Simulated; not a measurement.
# TePbSe4: a trial structure relaxed, part 2 of 3

Aim: relax TePbSe4 from this start, MgInCu4 type (F-43m, No. 216), and see where it ends.

DFT PBE, scalar-relativistic, plane waves, PAW.

## Step 3: Relaxing cell and atoms


input.yaml

```yaml
crystal:
  lattice:
    - [0.0, 4.2988683785, 4.2988683785]
    - [4.2988683785, 0.0, 4.2988683785]
    - [4.2988683785, 4.2988683785, 0.0]
  atoms:
    - { symbol: Te, position: [0.0, 0.0, 0.0] }
    - { symbol: Pb, position: [0.75, 0.75, 0.75] }
    - { symbol: Se, position: [0.375, 0.875, 0.375] }
    - { symbol: Se, position: [0.375, 0.375, 0.875] }
    - { symbol: Se, position: [0.375, 0.375, 0.375] }
    - { symbol: Se, position: [0.875, 0.375, 0.375] }
basis:
  ecutwfc: 420
kpoints:
  mp_grid: { grid: [8, 8, 8] }
hamiltonian:
  xc: pbe
scf:
  occupations: { method: gaussian, width: 0.1 }
output:
  forces: true
  stress: true
  eigenvalues: true
  write_density: true
  write_potential: true
  elf: true
  volumetric_format: npy
relax:
  adjacent_minimum: "off"
  f_tol: 0.01
  max_steps: 80
  cell: { stress_tol: 0.05 }
```

Started as:

```console
> dft run input.yaml --threads 1 --pin off --max-ram 2560MiB --backend cpu --events-out ev --progress --plain --runs-dir out
```

What it wrote:

```text
Warning: RAYON_NUM_THREADS=1 ignored (pool sized by the plan → 1); use --threads N
Engine: dft, x86_64-unknown-linux-gnu
Pseudopotentials: kind: paw
Pseudopotential: Te, paw, valence charge 16, recommended cutoff 420 eV (normal), Te.paw
Pseudopotential: Pb, paw, valence charge 14, recommended cutoff 420 eV (normal), Pb.paw
Pseudopotential: Se, paw, valence charge 16, recommended cutoff 420 eV (normal), Se.paw
Functional definition: PBE
  parameter kappa = 0.804
  parameter beta = 0.06672455060314922
  exchange = pbe_x(kappa = kappa, mu = beta*pi^2/3)
  correlation = pbe_c(beta = beta)
Crystal: 6 atoms, lattice volume = 158.888 Å³
Basis set: ecut = 420 eV, 3119 PW (Γ), exchange–correlation on 90×90×90 points (8 copies of the dense FFT grid, shifted against one another)
Bands: 57, of which v1, the nominal top of the filled ones, is band 47 counted from 1 (46 counted from 0)
Symmetry: 24 space group operations
Space group: F-43m (ITA 216), of the structure as read, at distance tolerance 5.4e-5 Å
k-points: 29 of 512 (time reversal used)
Non-local potential: Te, projectors of the file, l = 0: 2, l = 1: 2, l = 2: 2, l = 3: 2
Non-local potential: Pb, projectors of the file, l = 0: 2, l = 1: 2, l = 2: 2, l = 3: 2
Non-local potential: Se, projectors of the file, l = 0: 2, l = 1: 2, l = 2: 3, l = 3: 1
PAW form: soft (Blöchl's): semilocal exchange-correlation on the pseudo side does not see the compensation charge
PAW one-centre angular grid: Te, 590 points (default); XC on 64 Gauss nodes
PAW one-centre angular grid: Pb, 590 points (default); XC on 64 Gauss nodes
PAW one-centre angular grid: Se, 590 points (default); XC on 64 Gauss nodes
Initial density: superposition of atomic densities (neutral atoms: chi_scale 0, normalization atom), corrected by the library's trained network
Initial wavefunctions: pseudopotential atomic-orbital guess
Functional: x = pbe(κ = 0.804, μ = 0.2195149727645171), c = pbe(β = 0.06672455060314922)
SCF iter   1: F=—  HF=-40760.010446 eV  |F-HF|=—  |Δ(HF+E_count)|=         —  Δρ=3.27e-3  dr2=6.05e-2  ethr=1.77e-3  ⟨swp⟩=9.6  Hψ=6634  notcnv=0
preconditioner: auto → Kerker (q_TF=auto, 2.500 Å⁻¹)  [metal: Δε(μ)=0.041 eV  Ē_g=11.562 eV  σ=0.100 eV  W_gap=0.22  n_scr=50 (ndim 8)  ℏωp=19.5 eV  f_vac=0.000  D(μ)=7.40/eV (n_scr^D=58)]
SCF iter   2: F=—  HF=-40760.004899 eV  |F-HF|=—  |Δ(HF+E_count)|=   5.55e-3  Δρ=2.05e-3  dr2=2.69e-2  ethr=6.43e-5  ⟨swp⟩=1.0  Hψ=1915  notcnv=0
SCF iter   3: F=—  HF=-40760.001341 eV  |F-HF|=—  |Δ(HF+E_count)|=   3.56e-3  Δρ=4.09e-4  dr2=6.01e-4  ethr=2.86e-5  ⟨swp⟩=1.8  Hψ=1649  notcnv=0
SCF iter   4: F=—  HF=-40760.001175 eV  |F-HF|=—  |Δ(HF+E_count)|=   1.66e-4  Δρ=2.34e-4  dr2=2.43e-4  ethr=6.39e-7  ⟨swp⟩=2.0  Hψ=2902  notcnv=0
SCF iter   5: F=—  HF=-40760.001140 eV  |F-HF|=—  |Δ(HF+E_count)|=   3.54e-5  Δρ=1.25e-4  dr2=8.93e-5  ethr=2.59e-7  ⟨swp⟩=2.0  Hψ=2928  notcnv=0
SCF iter   6: F=—  HF=-40760.001159 eV  |F-HF|=—  |Δ(HF+E_count)|=   1.91e-5  Δρ=5.22e-5  dr2=1.55e-5  ethr=9.50e-8  ⟨swp⟩=2.5  Hψ=2005  notcnv=0
SCF iter   7: F=—  HF=-40760.001154 eV  |F-HF|=—  |Δ(HF+E_count)|=   4.76e-6  Δρ=1.67e-5  dr2=9.79e-7  ethr=1.65e-8  ⟨swp⟩=2.0  Hψ=2174  notcnv=0
SCF iter   8: F=-40760.001154 eV  HF=-40760.001154 eV  |F-HF|=1.02e-8  |Δ(HF+E_count)|=   2.44e-7  Δρ=3.11e-6  dr2=2.06e-8  ethr=1.06e-10  ⟨swp⟩=13.1  Hψ=12371  notcnv=0
SCF 1 converged in 8 iterations: F = -40760.001154 eV  dr2 = 2.06e-8
relax step   1: F+E_penalty+E_count = -40760.00115397 eV  Δ(F+E_penalty+E_count) = +0.000e0 eV  max|allowed force component| = 4.959e-2 eV/Å  Δτ_max = 0.0000 Å  P = -3.645 GPa  Ω = 158.888 Å³  (8 SCF iters, dr2 threshold 1.00e-7 eV, accepted)
Crystal: 6 atoms, lattice volume = 145.113 Å³
Basis set: ecut = 420 eV, 2741 PW (Γ), exchange–correlation on 90×90×90 points (8 copies of the dense FFT grid, shifted against one another)
Initial density: handed on by an earlier stage of this run
Initial wavefunctions: those handed on with the density
iter 1 solved again at ethr=7.65e-5 eV; its pass at ethr=3.10e-3 eV (dr2=7.19e-2 eV) is discarded
SCF iter   1: F=—  HF=-40760.168336 eV  |F-HF|=—  |Δ(HF+E_count)|=         —  Δρ=3.37e-3  dr2=7.03e-2  ethr=7.65e-5  ⟨swp⟩=1.3  Hψ=7663  notcnv=0
preconditioner: auto → Kerker (q_TF=auto, 2.538 Å⁻¹)  [metal: Δε(μ)=0.025 eV  Ē_g=11.914 eV  σ=0.100 eV  W_gap=0.14  n_scr=50 (ndim 8)  ℏωp=20.4 eV  f_vac=0.000  D(μ)=7.33/eV (n_scr^D=64)]
SCF iter   2: F=—  HF=-40760.161599 eV  |F-HF|=—  |Δ(HF+E_count)|=   6.74e-3  Δρ=2.09e-3  dr2=2.84e-2  ethr=7.48e-5  ⟨swp⟩=1.0  Hψ=1653  notcnv=0
SCF iter   3: F=—  HF=-40760.156500 eV  |F-HF|=—  |Δ(HF+E_count)|=   5.10e-3  Δρ=4.01e-4  dr2=6.72e-4  ethr=3.03e-5  ⟨swp⟩=1.7  Hψ=1692  notcnv=0
SCF iter   4: F=—  HF=-40760.156399 eV  |F-HF|=—  |Δ(HF+E_count)|=   1.00e-4  Δρ=1.95e-4  dr2=1.51e-4  ethr=7.15e-7  ⟨swp⟩=2.1  Hψ=2961  notcnv=0
SCF iter   5: F=—  HF=-40760.156395 eV  |F-HF|=—  |Δ(HF+E_count)|=   3.69e-6  Δρ=6.14e-5  dr2=1.21e-5  ethr=1.61e-7  ⟨swp⟩=2.0  Hψ=2999  notcnv=0
SCF iter   6: F=—  HF=-40760.156391 eV  |F-HF|=—  |Δ(HF+E_count)|=   4.05e-6  Δρ=2.72e-5  dr2=8.30e-7  ethr=1.28e-8  ⟨swp⟩=2.0  Hψ=3015  notcnv=0
SCF iter   7: F=-40760.156392 eV  HF=-40760.156392 eV  |F-HF|=1.39e-8  |Δ(HF+E_count)|=   3.17e-7  Δρ=3.95e-6  dr2=3.69e-8  ethr=6.38e-10  ⟨swp⟩=11.6  Hψ=12943  notcnv=0
SCF 2 converged in 7 iterations: F = -40760.156392 eV  dr2 = 3.69e-8
  Residual-converged pass: ⟨swp⟩=1.0  Hψ=1779  notcnv=0  max |occ|·‖R‖ = 7.0e-9 eV (tolerance 1.0e-8 eV)  dr2=3.69e-8  dr2_onsite=2.08e-9  max |Δocc| = 4.2e-11
relax step   2: F+E_penalty+E_count = -40760.15639175 eV  Δ(F+E_penalty+E_count) = -1.552e-1 eV  max|allowed force component| = 4.341e-2 eV/Å  Δτ_max = 0.0106 Å  P = +0.533 GPa  Ω = 145.113 Å³  energy of the carried Pulay correction = +1.365e-3 eV  (7 SCF iters, dr2 threshold 6.00e-7 eV, accepted)
Crystal: 6 atoms, lattice volume = 146.638 Å³
Basis set: ecut = 420 eV, 2837 PW (Γ), exchange–correlation on 90×90×90 points (8 copies of the dense FFT grid, shifted against one another)
iter 1 solved again at ethr=1.31e-6 eV; its pass at ethr=3.10e-3 eV (dr2=1.23e-3 eV) is discarded
SCF iter   1: F=—  HF=-40760.160428 eV  |F-HF|=—  |Δ(HF+E_count)|=         —  Δρ=4.06e-4  dr2=9.03e-4  ethr=1.31e-6  ⟨swp⟩=2.3  Hψ=7309  notcnv=0
preconditioner: auto → Kerker (q_TF=auto, 2.533 Å⁻¹)  [metal: Δε(μ)=0.045 eV  Ē_g=11.858 eV  σ=0.100 eV  W_gap=0.25  n_scr=50 (ndim 8)  ℏωp=20.3 eV  f_vac=0.000  D(μ)=6.92/eV (n_scr^D=58)]
SCF iter   2: F=—  HF=-40760.160343 eV  |F-HF|=—  |Δ(HF+E_count)|=   8.49e-5  Δρ=2.54e-4  dr2=3.71e-4  ethr=9.60e-7  ⟨swp⟩=1.0  Hψ=1653  notcnv=0
SCF iter   3: F=—  HF=-40760.160315 eV  |F-HF|=—  |Δ(HF+E_count)|=   2.77e-5  Δρ=4.96e-5  dr2=9.00e-6  ethr=3.95e-7  ⟨swp⟩=2.0  Hψ=1780  notcnv=0
SCF iter   4: F=—  HF=-40760.160314 eV  |F-HF|=—  |Δ(HF+E_count)|=   8.38e-7  Δρ=1.74e-5  dr2=1.20e-6  ethr=9.57e-9  ⟨swp⟩=2.0  Hψ=2283  notcnv=0
iter 5 did not close the SCF: its close was put off for the readings that it lacked (scf_convergence_deferred on its scf_iter line)
SCF iter   5: F=-40760.160314 eV  HF=-40760.160314 eV  |F-HF|=3.33e-8  |Δ(HF+E_count)|=   2.65e-7  Δρ=4.91e-6  dr2=5.62e-8  ethr=1.28e-9  ⟨swp⟩=2.0  Hψ=2113  notcnv=0
SCF iter   6: F=-40760.160314 eV  HF=-40760.160314 eV  |F-HF|=1.06e-9  |Δ(HF+E_count)|=   6.52e-9  Δρ=9.10e-7  dr2=2.21e-9  ethr=5.98e-11  ⟨swp⟩=6.6  Hψ=10131  notcnv=0
SCF 3 converged in 6 iterations: F = -40760.160314 eV  dr2 = 2.21e-9
relax step   3: F+E_penalty+E_count = -40760.16031398 eV  Δ(F+E_penalty+E_count) = -3.922e-3 eV  max|allowed force component| = 2.536e-2 eV/Å  Δτ_max = 0.0078 Å  P = -0.044 GPa  Ω = 146.638 Å³  energy of the carried Pulay correction = +1.203e-3 eV  (6 SCF iters, dr2 threshold 6.00e-7 eV, accepted)
Crystal: 6 atoms, lattice volume = 146.590 Å³
iter 1 solved again at ethr=1.31e-7 eV; its pass at ethr=3.10e-3 eV (dr2=1.23e-4 eV) is discarded
SCF iter   1: F=—  HF=-40760.161181 eV  |F-HF|=—  |Δ(HF+E_count)|=         —  Δρ=2.48e-4  dr2=1.11e-4  ethr=1.31e-7  ⟨swp⟩=2.0  Hψ=6182  notcnv=0
preconditioner: auto → Kerker (q_TF=auto, 2.534 Å⁻¹)  [metal: Δε(μ)=0.056 eV  Ē_g=11.863 eV  σ=0.100 eV  W_gap=0.31  n_scr=50 (ndim 8)  ℏωp=20.3 eV  f_vac=0.000  D(μ)=7.02/eV (n_scr^D=58)]
SCF iter   2: F=—  HF=-40760.161175 eV  |F-HF|=—  |Δ(HF+E_count)|=   6.24e-6  Δρ=1.49e-4  dr2=4.23e-5  ethr=1.18e-7  ⟨swp⟩=1.0  Hψ=1653  notcnv=0
SCF iter   3: F=—  HF=-40760.161176 eV  |F-HF|=—  |Δ(HF+E_count)|=   1.33e-6  Δρ=2.28e-5  dr2=7.82e-7  ethr=4.49e-8  ⟨swp⟩=2.0  Hψ=1969  notcnv=0
SCF iter   4: F=—  HF=-40760.161215 eV  |F-HF|=—  |Δ(HF+E_count)|=   3.94e-5  Δρ=6.15e-6  dr2=9.13e-8  ethr=8.32e-10  ⟨swp⟩=2.0  Hψ=3017  notcnv=0
iter 5 did not close the SCF: its close was put off for the readings that it lacked (scf_convergence_deferred on its scf_iter line)
SCF iter   5: F=-40760.161215 eV  HF=-40760.161215 eV  |F-HF|=8.91e-9  |Δ(HF+E_count)|=   7.04e-8  Δρ=2.91e-6  dr2=2.52e-8  ethr=9.72e-11  ⟨swp⟩=2.0  Hψ=3014  notcnv=0
SCF iter   6: F=-40760.161215 eV  HF=-40760.161215 eV  |F-HF|=2.91e-9  |Δ(HF+E_count)|=   2.28e-9  Δρ=1.23e-6  dr2=5.14e-9  ethr=2.68e-11  ⟨swp⟩=6.7  Hψ=9899  notcnv=0
SCF 4 converged in 6 iterations: F = -40760.161215 eV  dr2 = 5.14e-9
relax step   4: F+E_penalty+E_count = -40760.16121540 eV  Δ(F+E_penalty+E_count) = -9.014e-4 eV  max|allowed force component| = 3.944e-3 eV/Å  Δτ_max = 0.0090 Å  P = -0.009 GPa  Ω = 146.590 Å³  energy of the carried Pulay correction = +1.208e-3 eV  (6 SCF iters, dr2 threshold 4.02e-8 eV, accepted)
Basis set: ecut = 420 eV, 2837 PW (Γ), exchange–correlation on 80×80×80 points (8 copies of the dense FFT grid, shifted against one another)
Initial wavefunctions: pseudopotential atomic-orbital guess (no wavefunctions were taken with the density)
iter 1 solved again at ethr=4.25e-7 eV; its pass at ethr=3.10e-3 eV (dr2=4.00e-4 eV) is discarded
SCF iter   1: F=—  HF=-40760.160021 eV  |F-HF|=—  |Δ(HF+E_count)|=         —  Δρ=6.83e-5  dr2=1.14e-6  ethr=4.25e-7  ⟨swp⟩=3.0  Hψ=10638  notcnv=0
preconditioner: auto → Kerker (q_TF=auto, 2.534 Å⁻¹)  [metal: Δε(μ)=0.055 eV  Ē_g=11.863 eV  σ=0.100 eV  W_gap=0.30  n_scr=50 (ndim 8)  ℏωp=20.3 eV  f_vac=0.000  D(μ)=7.01/eV (n_scr^D=58)]
SCF iter   2: F=—  HF=-40760.160009 eV  |F-HF|=—  |Δ(HF+E_count)|=   1.21e-5  Δρ=3.72e-5  dr2=3.91e-7  ethr=1.21e-9  ⟨swp⟩=2.4  Hψ=3063  notcnv=0
SCF iter   3: F=—  HF=-40760.160010 eV  |F-HF|=—  |Δ(HF+E_count)|=   5.11e-7  Δρ=1.03e-5  dr2=4.19e-8  ethr=4.16e-10  ⟨swp⟩=2.0  Hψ=2353  notcnv=0
SCF iter   4: F=—  HF=-40760.160010 eV  |F-HF|=—  |Δ(HF+E_count)|=   2.97e-8  Δρ=2.12e-6  dr2=4.62e-9  ethr=4.46e-11  ⟨swp⟩=3.0  Hψ=3083  notcnv=0
SCF iter   5: F=—  HF=-40760.160010 eV  |F-HF|=—  |Δ(HF+E_count)|=   1.64e-9  Δρ=3.59e-7  dr2=2.02e-10  ethr=4.92e-12  ⟨swp⟩=2.0  Hψ=2289  notcnv=0
SCF iter   6: F=-40760.160010 eV  HF=-40760.160010 eV  |F-HF|=1.46e-11  |Δ(HF+E_count)|=  2.18e-11  Δρ=1.21e-7  dr2=3.05e-11  ethr=1.00e-12  ⟨swp⟩=7.8  Hψ=8489  notcnv=0
SCF 5 converged in 6 iterations: F = -40760.160010 eV  dr2 = 3.05e-11
relax step   5: F+E_penalty+E_count = -40760.16000988 eV  Δ(F+E_penalty+E_count) = +1.206e-3 eV  max|allowed force component| = 3.889e-3 eV/Å  Δτ_max = 0.0000 Å  P = -0.010 GPa  Ω = 146.590 Å³  stress off target by 1.00e-2 GPa  SCF on the basis re-selected at this cell (its energy is not comparable with the rows above)  (6 SCF iters)
basis re-selected at this cell: Δ(F+E_penalty+E_count) = +1.206e-3 eV, ΔP = -0.001 GPa vs the last step (what re-selecting the basis moved, of the pressure what is left beyond the Pulay correction that the steps carried, after the strain that the cell walked since its last selection, with what the two solves' SCF thresholds leave and, on support functions, any second-order correction that the steps lacked; it is no measure of the basis error at this ecutwfc). The dense FFT grid was sized anew with the basis: this SCF ran on 40×40×40 points, the steps before it on 45×45×45, so part of this shift can come from that change (see relax.cell in the input reference). This SCF's stress stands 1.00e-2 GPa from its target on what of the cell is left free (relax.cell.stress_tol is 5.00e-2 GPa) and its largest allowed force component is 3.89e-3 eV/Å (relax.f_tol is 1.00e-2 eV/Å): within both
SCF converged after 6 iterations
Free energy (F): -40760.160010 eV
Harris-Foulkes:  -40760.160010 eV  (|F-HF|=1.46e-11)
Internal energy: -40760.124981 eV  (E = F + TS)
E sigma→0 (E₀):  -40760.142495 eV
Entropy (-TS):   -0.035029 eV (-5.838 meV/atom)
Fermi energy:    10.396003 eV
--- Per-component energies (eV) ---
  E_band       = -1696.985402
  E_kinetic    = 932.718566
  E_local      = -11100.109261  (includes V_loc(G=0)·N_el)
  E_nonlocal   = -2337.452945
  E_hartree    = 5637.301338
  E_xc         = -758.549822
  E_vxc        = -624.742941  (∫ρ·V_xc dr)
  E_paw        = -22714.019323  (= ΣΔE_a)
  E_vpaw       = 158.000475  (= ΣTr[D̂ρ^β])
  E_aug_tail   = -0.002341  (compensation charges beyond the density's cutoff)
  E_ewald      = -10420.011194
  E_smearing   = -0.035029  (= −TS)
  E_closure    = 0.000000  (closes the sum)
  Σ components = -40760.160010   (vs F -40760.160010, Δ=0.00e0)
--- Forces (eV/Å), atoms counted from 1 ---
  atom   1  Te     0.00000000    -0.00000000     0.00000000
  atom   2  Pb    -0.00000000    -0.00000000    -0.00000000
  atom   3  Se     0.00388922    -0.00388922     0.00388922
  atom   4  Se     0.00388922     0.00388922    -0.00388922
  atom   5  Se    -0.00388922    -0.00388922    -0.00388922
  atom   6  Se    -0.00388922     0.00388922     0.00388922
  max |Σ_I F_I| component: 1.02e-16 eV/Å
--- Stress (GPa, compression-positive) ---
       -0.010041       0.000000       0.000000
        0.000000      -0.010041       0.000000
        0.000000      -0.000000      -0.010041
  P = ⅓ Tr σ = -0.0100 GPa (-0.100 kbar)
--- Band table (eV; the first three rows and the last of 29) ---
  k-point 0: bands = ["-37.9508", "-37.9392", "-37.9392", "-37.9392", "-37.9184", "-37.9184", "-37.9160", "-37.9160", "-37.9160", "-37.9044", "-37.9044", "-37.9044", "-37.8324", "-37.8324", "-37.8324", "-37.8312", "-37.8312", "-37.8286", "-37.8286", "-37.8286", "-26.3406", "-26.3406", "-26.3406", "-26.3391", "-26.3391", "-6.9336", "-6.9336", "-6.9336", "-6.9312", "-6.9312", "-4.9226", "-1.6692", "-1.6692", "-1.6692", "0.0337", "2.4949", "3.7704", "5.1712", "5.1712", "5.1712", "6.8909", "6.8909", "8.3734", "8.3734", "8.3734", "11.3750", "11.3750", "11.3750", "11.8305", "11.8305", "11.8305", "14.4187", "14.4187", "14.4187", "16.8092", "17.4904", "17.4904"]
  k-point 1: bands = ["-37.9505", "-37.9394", "-37.9392", "-37.9392", "-37.9182", "-37.9182", "-37.9162", "-37.9158", "-37.9158", "-37.9048", "-37.9048", "-37.9044", "-37.8324", "-37.8323", "-37.8323", "-37.8312", "-37.8312", "-37.8287", "-37.8287", "-37.8286", "-26.3406", "-26.3406", "-26.3406", "-26.3390", "-26.3390", "-6.9340", "-6.9335", "-6.9335", "-6.9313", "-6.9313", "-4.8546", "-1.8468", "-1.6775", "-1.6775", "-0.0028", "2.4954", "3.8573", "5.2478", "5.2478", "5.3928", "6.7204", "6.7204", "8.7066", "8.7312", "8.7312", "11.0256", "11.0256", "11.3204", "11.3838", "11.8255", "11.8255", "13.8175", "14.3051", "14.3051", "17.1192", "17.7892", "17.7892"]
  k-point 2: bands = ["-37.9496", "-37.9400", "-37.9390", "-37.9390", "-37.9178", "-37.9178", "-37.9165", "-37.9151", "-37.9151", "-37.9061", "-37.9061", "-37.9044", "-37.8324", "-37.8321", "-37.8321", "-37.8312", "-37.8312", "-37.8291", "-37.8291", "-37.8286", "-26.3406", "-26.3406", "-26.3406", "-26.3391", "-26.3391", "-6.9350", "-6.9337", "-6.9337", "-6.9309", "-6.9309", "-4.6615", "-2.2829", "-1.6971", "-1.6971", "-0.0664", "2.3964", "4.1461", "5.3700", "5.3700", "6.1260", "6.6291", "6.6291", "9.1727", "9.3639", "9.3639", "10.1980", "10.1980", "10.6238", "11.4053", "11.9724", "11.9724", "12.5836", "13.9954", "13.9954", "17.4464", "18.1939", "18.1939"]
  k-point 28: bands = ["-37.9458", "-37.9436", "-37.9384", "-37.9384", "-37.9176", "-37.9173", "-37.9146", "-37.9141", "-37.9118", "-37.9096", "-37.9075", "-37.9074", "-37.8321", "-37.8320", "-37.8313", "-37.8310", "-37.8307", "-37.8301", "-37.8294", "-37.8294", "-26.3406", "-26.3406", "-26.3406", "-26.3391", "-26.3391", "-6.9380", "-6.9359", "-6.9326", "-6.9319", "-6.9292", "-3.7029", "-3.4256", "-1.9681", "-1.8877", "-0.1209", "1.7962", "5.4895", "5.5710", "7.1782", "7.3119", "7.4804", "7.5689", "7.6945", "7.8893", "9.2851", "9.8872", "10.4433", "10.7232", "10.7912", "11.1791", "11.2050", "12.3215", "13.0035", "13.3587", "17.4044", "17.4419", "17.6311"]
--- Relaxed structure (4 steps of the walk, 4 accepted, 1 SCFs on fresh bases) ---
  F+E_penalty+E_count = -40760.16000988 eV   max|allowed force component| = 3.889e-3 eV/Å   (the final SCF, on the basis selected at the relaxed cell)
  cell:  # Å, volume = 146.5898 Å³
    - [-3.681406293767064e-33, 4.184959097600946, 4.184959097600946]
    - [4.184959097600946, -3.3756839717933284e-33, 4.184959097600946]
    - [4.184959097600946, 4.184959097600946, -8.662132455922503e-33]
  atoms:
    - { symbol: Te, position: [1.3451008678258233e-19, -3.3627521695645106e-20, -3.3627521695645407e-20] }
    - { symbol: Pb, position: [0.75, 0.75, 0.75] }
    - { symbol: Se, position: [0.37316417681260605, 0.8805074695621818, 0.37316417681260605] }
    - { symbol: Se, position: [0.37316417681260605, 0.37316417681260605, 0.8805074695621818] }
    - { symbol: Se, position: [0.37316417681260605, 0.37316417681260605, 0.37316417681260605] }
    - { symbol: Se, position: [0.8805074695621818, 0.37316417681260605, 0.37316417681260605] }
```

Run time: 2.2 min. Hardware: 1 thread of Oxide Virtual Turin-like (Zen 5), shared host; peak memory 0.6 GiB.

Relaxation path:

| step | energy from step 1 (eV/cell) | largest force component (eV/Å) | pressure (GPa) | volume (Å³) |
| --- | --- | --- | --- | --- |
| 1 | 0.0000 | 0.0496 | -3.65 | 158.89 |
| 2 | -0.1552 | 0.0434 | 0.53 | 145.11 |
| 3 | -0.1592 | 0.0254 | -0.04 | 146.64 |
| 4 | -0.1601 | 0.0039 | -0.01 | 146.59 |
| 5 | -0.1589 | 0.0039 | -0.01 | 146.59 |

Step 1 is the start. Step 5 repeats the geometry before it on a plane-wave basis chosen anew for that cell, so its energy need not be comparable with the rows above.

Lengths and angles in the start's conventional setting:

|  | before | after | change |
| --- | --- | --- | --- |
| a (Å) | 8.598 | 8.370 | -2.6 % |
| b (Å) | 8.598 | 8.370 | -2.6 % |
| c (Å) | 8.598 | 8.370 | -2.6 % |
| volume (Å³/atom) | 26.48 | 24.43 | -7.7 % |
| shortest distance (Å) | 3.040 | 2.916 | -4.1 % |
| space group (0.01 Å) | F-43m | F-43m | same |

The run keeps the 24 symmetry operations of the start, so it could not have lowered the symmetry.

Axes a, b and c in the maps are those of this run's conventional cell (a, b, c = 8.370, 8.370, 8.370 Å).

Density in a lattice plane of the grid's cell (edges 8.37 and 8.37 Å, at 0.127 of the third edge), which holds Se.

Ten even steps from '0' (0.07 e/Å³) to '9' (27.45 e/Å³):
```
000000000000000000000000
000000003830000000000000
000000004930000000000000
000000000100000000000000
000000000000000000000000
000100000000000000000000
003940000000000000000000
003830000000000000000000
000000000000000000000000
000000000000000000000000
000000000000000000000000
000000000000000000003830
000000000000000000004930
000000000000000000000100
000000000000000000000000
000000000000000100000000
000000000000003940000000
000000000000003830000000
000000000000000000000000
000000000000000000000000
```
Columns run along the first of these edges and rows up along the second, over one cell in 24 and 20 even steps from the bottom left corner. Atoms in the plane (fractional): Se at (0.13, 0.63), Se at (0.63, 0.13), Se at (0.37, 0.87), Se at (0.87, 0.37).

ELF in the same plane.

Values, 12 rows by 12 columns:
```
0.58 0.40 0.11 0.68 0.63 0.61 0.63 0.15 0.12 0.10 0.18 0.57
0.19 0.11 0.10 0.62 0.56 0.63 0.73 0.12 0.20 0.30 0.22 0.18
0.33 0.68 0.62 0.35 0.62 0.68 0.33 0.10 0.30 0.40 0.30 0.10
0.73 0.63 0.56 0.62 0.10 0.11 0.19 0.18 0.22 0.30 0.20 0.12
0.63 0.61 0.63 0.68 0.11 0.40 0.58 0.58 0.18 0.10 0.12 0.15
0.27 0.63 0.73 0.33 0.19 0.58 0.54 0.58 0.19 0.33 0.73 0.63
0.63 0.15 0.12 0.10 0.18 0.57 0.58 0.40 0.11 0.68 0.63 0.61
0.73 0.12 0.20 0.30 0.22 0.18 0.19 0.11 0.10 0.62 0.56 0.63
0.33 0.10 0.30 0.40 0.30 0.10 0.33 0.68 0.62 0.35 0.62 0.68
0.19 0.18 0.22 0.30 0.20 0.12 0.73 0.63 0.56 0.62 0.10 0.11
0.58 0.58 0.18 0.10 0.12 0.15 0.63 0.61 0.63 0.68 0.11 0.40
0.54 0.58 0.19 0.33 0.73 0.63 0.27 0.63 0.73 0.33 0.19 0.58
```
Columns run along the first of these edges and rows up along the second, over one cell in 12 and 12 even steps from the bottom left corner. Atoms in the plane (fractional): Se at (0.13, 0.63), Se at (0.63, 0.13), Se at (0.37, 0.87), Se at (0.87, 0.37).

Both are smooth fields of the valence electrons: close to the nuclei they are not physical.

Maxima of ELF outside the ion cores: 0.82 beside Se, off the lines to its neighbours, 0.8 Å from Se; 0.66 beside Te, off the lines to its neighbours, 1.3 Å from Te.

[end of part 2 of 3]
